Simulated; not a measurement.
# Sr2CrO4: the cost of one run

Computed with an electronic-structure code (DFT PBE, scalar-relativistic, plane waves, PAW, unless a step's input says otherwise).

## Step 1: Starting point

The structure is tetragonal, space group I4/mmm (No. 139). Conventional cell: a = 3.804 Å, b = 3.804 Å, c = 12.708 Å, α = 90.00°, β = 90.00°, γ = 90.00°. Around Sr (site symmetry 4mm) lie 9 O at 2.51 to 2.69 Å. Around Cr (site symmetry 4/mmm) lie 6 O at 1.90 to 1.99 Å. Around O (site symmetry 4mm) lie 1 Cr at 1.99 Å and 5 Sr at 2.51 to 2.69 Å. O (site symmetry mmm) has 2 Cr at 1.90 Å and 4 Sr at 2.65 Å as nearest neighbours.

Structure file:

```
Sr Cr O
1.0
    -1.90186    1.90186    6.35414
     1.90186   -1.90186    6.35414
     1.90186    1.90186   -6.35414
Sr Cr O
2 1 4
Cartesian
  0.0000 0.0000 8.2056
  0.0000 0.0000 4.5026
  0.0000 0.0000 0.0000
  0.0000 0.0000 10.7153
  0.0000 0.0000 1.9930
  0.0000 1.9019 0.0000
  1.9019 0.0000 0.0000
```

It goes back to an entry of the Materials Project.

This cell was relaxed beforehand with the same method: volume 13.13 Å³/atom, gap on the mesh none (metal), site moments up to 1.6 μB.

## Step 2: The cell as listed, for comparison

input.yaml

```yaml
crystal:
  lattice:
    - [-1.8861519754, 1.8861519754, 6.3161875397]
    - [1.8861519754, -1.8861519754, 6.3161875397]
    - [1.8861519754, 1.8861519754, -6.3161875397]
  atoms:
    - { symbol: Sr, position: [0.64628022, 0.64628022, 0.0] }
    - { symbol: Sr, position: [0.35371978, 0.35371978, 0.0] }
    - { symbol: Cr, position: [0.0, 0.0, 0.0], spin: 1.72 }
    - { symbol: O, position: [0.84368432, 0.84368432, 0.0] }
    - { symbol: O, position: [0.15631568, 0.15631568, 0.0] }
    - { symbol: O, position: [0.5, 0.0, 0.5] }
    - { symbol: O, position: [0.0, 0.5, 0.5] }
basis:
  ecutwfc: 420
kpoints:
  mp_grid: { grid: [14, 14, 14] }
hamiltonian:
  xc: pbe
scf:
  occupations: { method: gaussian, width: 0.1 }
output:
  forces: true
  stress: true
  eigenvalues: true
  populations: true
  write_density: true
  write_potential: true
  elf: true
  volumetric_format: npy
magnetization:
  spin_polarized: true
```

On the command line:

```sh
$ dft run input.yaml --threads 2 --pin off --max-ram 5120MiB --backend cpu --events-out ev --progress --plain --runs-dir out
```

What time and memory should one allow on 2 threads of Arm Neoverse V1, shared host?

About 1.9 min, with a peak of 1.2 GiB.
